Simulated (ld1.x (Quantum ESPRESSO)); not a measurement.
# K: generating and testing a PAW potential

Aim: build the potential from the settings below, then test how well it stands in for the atom: other configurations, scattering, ghost states and the plane-wave cutoff that it needs.

The numbers are computed with ld1.x (Quantum ESPRESSO) 7.5 (PBEsol, scalar-relativistic, spin-unpolarised reference atom).

## Step 1: The atom and the settings

Typed settings, in words:

| Quantity | Value |
| --- | --- |
| element | potassium (K, Z = 19) |
| type | PAW |
| frozen core | [Ne] |
| valence charge | 9 |
| reference configuration | 3s2 3p6 4s1 4p0 |
| partial waves | 3s (bound): rcut 2.15, rcutus 2.80 bohr; 4s (bound): rcut 2.15, rcutus 2.80 bohr; 3p (bound): rcut 2.00, rcutus 2.50 bohr; 4p (bound, empty): rcut 2.00, rcutus 2.50 bohr; 3d channel at -0.15 Ry: rcut 2.05, rcutus 2.45 bohr |
| local potential | all-electron potential smoothed inside 1.85 bohr (lloc = -1) |
| core correction | Bessel-smoothed model core, default radius (core density twice the valence density) |
| augmentation charge | BESSEL, radius 1.85 bohr |

The outer shells as boxes (Hund's rule for the drawing; the calculation is spin-unpolarised):

```
[Ne] core
3s [↑↓]
3p [↑↓][↑↓][↑↓]
4s [↑ ]
4p [  ][  ][  ]
```

An earlier all-electron run gives the scale for the radii.

All-electron outer shells of the reference configuration (PBEsol, scalar-relativistic, ld1.x):

```json
{"shell": "2s", "level (eV)": "-352.86", "outermost node (bohr)": "0.11", "outermost maximum (bohr)": "0.32"}
{"shell": "2p", "level (eV)": "-279.90", "outermost node (bohr)": "–", "outermost maximum (bohr)": "0.26"}
{"shell": "3s", "level (eV)": "-35.27", "outermost node (bohr)": "0.48", "outermost maximum (bohr)": "1.08"}
{"shell": "3p", "level (eV)": "-18.80", "outermost node (bohr)": "0.45", "outermost maximum (bohr)": "1.15"}
{"shell": "4s", "level (eV)": "-2.30", "outermost node (bohr)": "1.59", "outermost maximum (bohr)": "4.23"}
{"shell": "4p", "level (eV)": "-0.79", "outermost node (bohr)": "1.88", "outermost maximum (bohr)": "5.71"}
```

## Step 2: Generating the potential

K.in

```
 &input
   title='K', zed=19., rel=1, dft='PBESOL', iswitch=3,
   config='[Ar] 3d-2 4s1 4p0',
   nld=3, rlderiv=3.05, eminld=-5.0, emaxld=5.0, deld=0.02
 /
 &inputp
   pseudotype=3, lpaw=.true., tm=.true., lloc=-1, rcloc=1.85,
   nlcc=.true., new_core_ps=.true.,
   which_augfun='BESSEL', rmatch_augfun=1.85,
   file_pseudopw='K.UPF', file_wfcaegen='ae.wfc', file_wfcncgen='nc.wfc', file_beta='beta', file_chi='chi', file_wfcusgen='us.wfc'
 /
5
3S  1  0   2.00   0.00  2.15  2.80  0.0
4S  2  0   1.00   0.00  2.15  2.80  0.0
3P  2  1   6.00   0.00  2.00  2.50  0.0
4P  3  1   0.00   0.00  2.00  2.50  0.0
3D  3  2  -2.00  -0.15  2.05  2.45  0.0
 &test
   configts(1)='3s2 3p6 4s1 4p0'
 /
```

Started as:

```sh
ld1.x < K.in > K.out
```

The output, K.out (without the banner and most projector matrices):

```text
     Program LD1 v.7.5

     !!!!!!!!!!!!!!!!!!! WARNING !!!!!!!!!!!!!!!!!!!!!!!
     Message from routine ld1_readin:
     US requires at least two energies per channel 3D
     !!!!!!!!!!!!!!!!!!!!!!!!!!!!!!!!!!!!!!!!!!!!!!!!!!!
     --------------------------- All-electron run ----------------------------

     K
     scalar relativistic calculation

     atomic number is 19.00
     dft =PBESOL   lsd =0 sic =0 latt =0  beta=0.20 tr2=1.0E-14
     Exchange-correlation= PBESOL
                           (   1   4  10   8   0   0   0)
     mesh =1165 r(mesh) = 100.03909 a.u. xmin = -7.00 dx = 0.01250
     1 Ry =  13.60569312 eV, c = 137.03599908

     n l     nl                  e(Ry)          e(Ha)          e(eV)
     1 0     1S 1( 2.00)      -258.5105      -129.2553     -3517.2149
     2 0     2S 1( 2.00)       -25.9349       -12.9675      -352.8625
     2 1     2P 1( 6.00)       -20.5724       -10.2862      -279.9020
     3 0     3S 1( 2.00)        -2.5921        -1.2960       -35.2669
     3 1     3P 1( 6.00)        -1.3816        -0.6908       -18.7971
     4 0     4S 1( 1.00)        -0.1691        -0.0846        -2.3011
     4 1     4P 1( 0.00)        -0.0584        -0.0292        -0.7947

     final scf error:  5.7E-15 reached in  26 iterations

     Etot =   -1202.570258 Ry,    -601.285129 Ha,  -16361.801890 eV

     Ekin =    1209.590518 Ry,     604.795259 Ha,   16457.317391 eV
     Encl =   -2863.646898 Ry,   -1431.823449 Ha,  -38961.900909 eV
     Eh   =     516.546269 Ry,     258.273135 Ha,    7027.970025 eV
     Exc  =     -65.060147 Ry,     -32.530074 Ha,    -885.188397 eV

     normalization and overlap integrals

     s(1S/1S) =  1.000000  <r> =   0.0811  <r2> =    0.0089  r(max) =   0.0533
     s(2S/2S) =  1.000000  <r> =   0.3881  <r2> =    0.1786  r(max) =   0.3184
     s(2P/2P) =  1.000000  <r> =   0.3508  <r2> =    0.1527  r(max) =   0.2640
     s(3S/3S) =  1.000000  <r> =   1.2696  <r2> =    1.8680  r(max) =   1.0839
     s(3P/3P) =  1.000000  <r> =   1.4351  <r2> =    2.4512  r(max) =   1.1538
     s(4S/4S) =  1.000000  <r> =   5.0250  <r2> =   29.1577  r(max) =   4.2336
     s(4P/4P) =  1.000000  <r> =   7.0721  <r2> =   58.2879  r(max) =   5.7148

     ------------------------ End of All-electron run ------------------------

     --------------------- Generating PAW atomic setup --------------------

      Generating local potential from pseudized AE potential:
      Matching radius rcloc =   1.8500

      Local pseudo, rcloc= 1.832 Estimated cut-off energy=     7.37 Ry

      Computing core charge for nlcc:

       r > 0.66 : true rho core
      Core charge pseudized with two Bessel functions
      Integrated core pseudo-charge :   5.68
      Wfc-us  3S rcutus= 2.803  Estimated cut-off energy=     7.30 Ry
      Wfc-us  4S rcutus= 2.803  Estimated cut-off energy=    15.04 Ry
      Wfc-us  3P rcutus= 2.473  Estimated cut-off energy=    13.78 Ry
      Wfc-us  4P rcutus= 2.473  Estimated cut-off energy=    25.90 Ry
      Wfc-us  3D rcutus= 2.473  Estimated cut-off energy=    17.53 Ry

     Required augmentation: BESSEL   radius:    1.850000
     Suggested rho cutoff for augmentation:  28.84 Ry

     Estimated PAW energy = -111.294855 Ryd

     The PAW screened D coefficients
    -0.66001     1.37781     0.00000     0.00000     0.00000
     1.37781     1.16396     0.00000     0.00000     0.00000
     0.00000     0.00000    -0.73833     0.06362     0.00000
     0.00000     0.00000     0.06362    -0.02004     0.00000
     0.00000     0.00000     0.00000     0.00000    -0.07839

     The PAW descreened D coefficients (US)
     2.25403    -0.21064     0.00000     0.00000     0.00000
    -0.21064    -0.64374     0.00000     0.00000     0.00000
     0.00000     0.00000     1.67501    -0.17446     0.00000
     0.00000     0.00000    -0.17446    -0.25354     0.00000
     0.00000     0.00000     0.00000     0.00000     0.25806

     ------------------- End of pseudopotential generation -------------------

     [... the all-electron block is printed once more ...]


     Computing logarithmic derivative in   3.03992
     Computing logarithmic derivative in   3.03992
     Computing the partial wave expansion
     R is outside the sphere for l=    0 j= 0.00
     R is outside the sphere for l=    0 j= 0.00
     R is outside the sphere for l=    1 j= 0.00
     R is outside the sphere for l=    1 j= 0.00
     R is outside the sphere for l=    2 j= 0.00

     ---------------------- Testing the pseudopotential ----------------------

     K
     scalar relativistic calculation

     atomic number is 19.00   valence charge is  9.00
     dft = SLA  PW   PSX  PSC   lsd =0 sic =0 latt =0  beta=0.20 tr2=1.0E-14
     mesh =1165 r(mesh) = 100.03909 xmin = -7.00 dx = 0.01250

     n l     nl             e AE (Ry)        e PS (Ry)    De AE-PS (Ry)
     1 0     3S   1( 2.00)       -2.59207       -2.59207       -0.00001
     2 1     3P   1( 6.00)       -1.38156       -1.38156       -0.00001
     2 0     4S   1( 1.00)       -0.16913       -0.16913       -0.00000
     3 1     4P   1( 0.00)       -0.05841       -0.05841       -0.00000

     eps = 9.8E-15  iter =  6

     Etot =   -1202.570258 Ry,    -601.285129 Ha,  -16361.801890 eV
     Etotps =  -111.294852 Ry,     -55.647426 Ha,   -1514.243599 eV

     Ekin =      69.900301 Ry,      34.950150 Ha,     951.042040 eV
     Encl =    -161.690142 Ry,     -80.845071 Ha,   -2199.906453 eV
     Ehrt =      45.555149 Ry,      22.777575 Ha,     619.809381 eV
     Ecxc =     -65.060160 Ry,     -32.530080 Ha,    -885.188567 eV
     (Ecc =     -16.804254 Ry,      -8.402127 Ha,    -228.633520 eV)

     ---------------------- End of pseudopotential test ----------------------
```

Run time: 1.7 s. Hardware: 1 thread of Neoverse-N1, shared host. (Generation and the later configuration tests together.)

All-electron and pseudo partial waves u(r) = r·R(r), from the program's wave files:

```tsv
r (bohr)	3s AE	3s PS
0.140	-0.1830	0.1239
0.280	-0.4947	0.2430
0.420	-0.1970	0.3527
0.560	0.2515	0.4491
0.700	0.6215	0.5290
0.840	0.8552	0.5900
0.980	0.9636	0.6309
1.120	0.9789	0.6513
1.260	0.9344	0.6523
1.400	0.8559	0.6355
1.540	0.7621	0.6036
1.680	0.6647	0.5597
1.820	0.5708	0.5072
1.960	0.4845	0.4498
2.100	0.4073	0.3910
2.240	0.3400	0.3337
2.380	0.2821	0.2804
2.520	0.2330	0.2328
2.660	0.1916	0.1916
2.800	0.1571	0.1571
2.940	0.1285	0.1285
3.080	0.1049	0.1049
3.220	0.0854	0.0854
3.360	0.0695	0.0695
3.500	0.0564	0.0564
3.640	0.0458	0.0458
```

## Step 3: Testing the new file in other configurations

K.test.in

```
 &input
   title='K', zed=19., rel=1, dft='PBESOL', iswitch=2,
   config='[Ar] 3d-2 4s1 4p0'
 /
 &test
   file_pseudo='K.UPF', nconf=6,
   configts(1)='3s2 3p6 4s1 4p0',
   configts(2)='3s2 3p6 4s0 4p0',
   configts(3)='3s2 3p6 4s0.5 4p0',
   configts(4)='3s2 3p6 4s0 4p1',
   configts(5)='3s1 3p6 4s1 4p0',
   configts(6)='3s2 3p5 4s1 4p0'
 /
```

Started as:

```sh
ld1.x < K.test.in > K.test.out
```

K.test.out, the pseudopotential blocks, each with the warnings that came before it, shortened:

```text
     ---------------------- Testing the pseudopotential ----------------------

     K
     scalar relativistic calculation

     atomic number is 19.00   valence charge is  9.00
     dft =SLA  PW   PSX  PSC   lsd =0 sic =0 latt =0  beta=0.20 tr2=1.0E-14
     mesh =1165 r(mesh) = 100.03909 xmin = -7.00 dx = 0.01250

     n l     nl             e AE (Ry)        e PS (Ry)    De AE-PS (Ry)
     1 0     3S   1( 2.00)       -2.59207       -2.59207       -0.00001
     2 1     3P   1( 6.00)       -1.38156       -1.38156       -0.00001
     2 0     4S   1( 1.00)       -0.16913       -0.16913       -0.00000
     3 1     4P   1( 0.00)       -0.05841       -0.05841       -0.00000

     eps = 8.8E-15  iter =  6

     Etot =   -1202.570258 Ry,    -601.285129 Ha,  -16361.801890 eV
     Etotps =  -111.294852 Ry,     -55.647426 Ha,   -1514.243602 eV

     Ekin =      69.900304 Ry,      34.950152 Ha,     951.042081 eV
     Encl =    -161.690145 Ry,     -80.845073 Ha,   -2199.906500 eV
     Ehrt =      45.555150 Ry,      22.777575 Ha,     619.809387 eV
     Ecxc =     -65.060160 Ry,     -32.530080 Ha,    -885.188570 eV
     (Ecc =     -16.804254 Ry,      -8.402127 Ha,    -228.633520 eV)

     ---------------------- End of pseudopotential test ----------------------

     BEWARE! Errors in PS-KS equations
     Warning: n=1, l=0 expected 0 nodes, found 1
     Warning: n=2, l=0 expected 1 nodes, found 3
     Warning: n=2, l=1 expected 0 nodes, found 2
     ---------------------- Testing the pseudopotential ----------------------

     K
     [...]
     n l     nl             e AE (Ry)        e PS (Ry)    De AE-PS (Ry)
     1 0     3S   1( 2.00)       -3.03828       -2.95512       -0.08316  !
     2 1     3P   1( 6.00)       -1.82492       -1.82285       -0.00207
     2 0     4S   1( 0.00)       -0.44603       -0.44603        0.00000
     3 1     4P   1( 0.00)       -0.26939       -0.26939        0.00000

     eps = 3.6E-15  iter = 14

     Etot =   -1202.260299 Ry,    -601.130150 Ha,  -16357.584684 eV
     Etotps =   -71.272581 Ry,     -35.636291 Ha,    -969.712871 eV
     dEtot_ae =       0.309959 Ry
     dEtot_ps =      40.022270 Ry,   Delta E=     -39.712312 Ry

     [...]
     ---------------------- End of pseudopotential test ----------------------
```

5 tests gave no usable energy difference (3s2 3p6 4s0 4p0; 3s2 3p6 4s0.5 4p0; 3s2 3p6 4s0 4p1; 3s1 3p6 4s1 4p0; others); the test run stopped with "negative rho".

## Step 4: Scattering by logarithmic derivatives

Taken from the files of the generation run. The phase is arctan(r·u′/u) with u = r·R, unwrapped, with energies in Ry. A pole is an energy at which the radial function vanishes at the test radius. The pseudo phase is shifted by a multiple of π to meet the all-electron one at the reference energy. Levels narrower than the energy grid can be missing from the poles. Left out: s, p, where the overlap operator is not positive , so their phases aren't trusted. The last column is the largest difference on the grid between −1 and +1 Ry.

```tsv
channel	radius (bohr)	reference (Ry)	poles AE	poles PS	window around the reference with phases within 0.05 rad (Ry)	largest difference near zero (rad)
d	3.04	-0.15	0.62, 4.08	0.73	below 0.1	0.087
```

Phases (rad) along the scan:

```tsv
E (Ry)	d AE	d PS
-5.00	1.426	1.426
-4.48	1.418	1.418
-3.96	1.408	1.409
-3.44	1.397	1.397
-2.92	1.383	1.383
-2.40	1.364	1.365
-1.88	1.338	1.340
-1.36	1.299	1.301
-0.84	1.229	1.231
-0.32	1.035	1.036
0.20	-0.708	-0.642
0.72	-1.633	-1.567
1.24	-1.877	-1.745
1.76	-2.382	-1.899
2.28	-3.955	-2.194
2.80	-4.457	-3.155
3.32	-4.606	-4.143
3.84	-4.684	-4.435
4.36	-4.741	-4.555
4.88	-4.795	-4.622
```

## Step 5: Plane-wave convergence, by spherical Bessel functions

A separate test, outside the generator: the pseudo-atom's Hamiltonian at the reference potential is diagonalised in spherical Bessel functions j_l(qr) that vanish at 20 bohr, with q² up to the cutoff.

No cutoffs are read. The overlap operator is not positive in s, p (lowest eigenvalue -5.852), so the test is not defined there. The ghost test is not conclusive.

## Step 6: Outcome

| quantity | value |
| --- | --- |
| cutoffs | not determined |
| bound ghosts | not determined |
| configuration tests | no usable energy difference |
| largest phase difference near zero energy, channels read | 0.087 rad |
| lowest eigenvalue of the overlap (Bessel basis) | -5.852 (p) |

**Reading.** The overlap operator is not positive definite in s, p, so a plane-wave run would break down once the basis is large enough. No cutoffs are read. Ghosts could not be judged. Of the channels read, d scatters worst near zero energy, by up to 0.09 rad. All of this concerns the isolated atom, not yet a solid.
